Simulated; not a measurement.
**CsAs7: what a guessed cell relaxes into**

The task: take a trial cell of CsAs7 to zero force and stress.

Program: an electronic-structure code. Level of theory: DFT PBE, scalar-relativistic, plane waves, PAW. These are calculated values, not measurements.

2 further runs of the same task are left out: 2 that didn't finish.

## (1) Starting point

The structure is cubic, space group Pm-3m (No. 221). The conventional cell has a = 6.000 Å, b = 6.000 Å, c = 6.000 Å, α = 90.00°, β = 90.00°, γ = 90.00°. Cs (site symmetry m-3m) is surrounded by 6 As at 3.00 Å. As (site symmetry m-3m) is surrounded by 6 As at 3.00 Å. Around As (site symmetry 4/mmm) lie 2 Cs at 3.00 Å and 4 As at 3.00 Å. As (site symmetry 4/mmm) has 6 As at 3.00 Å as nearest neighbours.

Coordinates:

```cif
data_structure
_symmetry_space_group_name_H-M 'Pm-3m'
_symmetry_Int_Tables_number 221
_cell_length_a 6.0001
_cell_length_b 6.0001
_cell_length_c 6.0001
_cell_angle_alpha 90.000
_cell_angle_beta 90.000
_cell_angle_gamma 90.000
_cell_volume 216.01
loop_
_atom_site_label
_atom_site_type_symbol
_atom_site_symmetry_multiplicity
_atom_site_Wyckoff_symbol
_atom_site_fract_x
_atom_site_fract_y
_atom_site_fract_z
_atom_site_occupancy
Cs1 Cs 1 a 0.00000 0.00000 0.00000 1
As1 As 1 b 0.50000 0.50000 0.50000 1
As2 As 3 d 0.50000 0.00000 0.00000 1
As3 As 3 c 0.00000 0.50000 0.50000 1
```

The cell is invented: random cell by space group and Wyckoff sites (Pm-3m, No. 221). Its size is a rough estimate.

## (2) A first look at the guess

Contents of input.yaml:

```yaml
crystal:
  lattice:
    - [6.00013366, 0.0, 0.0]
    - [0.0, 6.00013366, 0.0]
    - [0.0, 0.0, 6.00013366]
  atoms:
    - { symbol: Cs, position: [0.0, 0.0, 0.0] }
    - { symbol: As, position: [0.5, 0.5, 0.5] }
    - { symbol: As, position: [0.5, 0.0, 0.0] }
    - { symbol: As, position: [0.0, 0.5, 0.0] }
    - { symbol: As, position: [0.0, 0.0, 0.5] }
    - { symbol: As, position: [0.0, 0.5, 0.5] }
    - { symbol: As, position: [0.5, 0.0, 0.5] }
    - { symbol: As, position: [0.5, 0.5, 0.0] }
basis:
  ecutwfc: 420
kpoints:
  mp_grid: { grid: [4, 4, 4] }
hamiltonian:
  xc: pbe
scf:
  occupations: { method: gaussian, width: 0.1 }
  lower_state_search: "off"
output:
  forces: true
  stress: true
  eigenvalues: true
```

Run with:

```sh
$ dft run input.yaml --threads 1 --pin off --max-ram 2048MiB --backend cpu --events-out ev --progress --plain --runs-dir out
```

The program printed, shortened:

```text
[...]
SCF converged after 9 iterations
Free energy (F): -39658.737509 eV
[...]
E sigma→0 (E₀):  -39658.701645 eV
Entropy (-TS):   -0.071728 eV (-8.966 meV/atom)
Fermi energy:    7.681711 eV
[...]
--- Forces (eV/Å), atoms counted from 1 ---
  atom   1  Cs     0.00000000     0.00000000     0.00000000
  atom   2  As     0.00000000     0.00000000    -0.00000000
  atom   3  As     0.00000000    -0.00000000     0.00000000
  atom   4  As     0.00000000    -0.00000000     0.00000000
  atom   5  As     0.00000000     0.00000000     0.00000000
  atom   6  As     0.00000000    -0.00000000     0.00000000
  atom   7  As    -0.00000000    -0.00000000    -0.00000000
  atom   8  As     0.00000000    -0.00000000     0.00000000
[...]
--- Stress (GPa, compression-positive) ---
       -4.101841      -0.000000       0.000000
       -0.000000      -4.101841       0.000000
        0.000000       0.000000      -4.101841
  P = ⅓ Tr σ = -4.1018 GPa (-41.018 kbar)
--- Band table (eV; the first three rows and the last of 10) ---
[...]
```

Run time: 9.1 s. Hardware: 1 thread of Intel Xeon Platinum 8488C (Sapphire Rapids), shared host; peak memory 0.58 GiB.

From the probe: pressure -4.1 GPa, largest force 0.00 eV/Å, gap on this mesh none (metal). A cheap, loose relaxation comes first.

(Continued in part 2 of 4.)
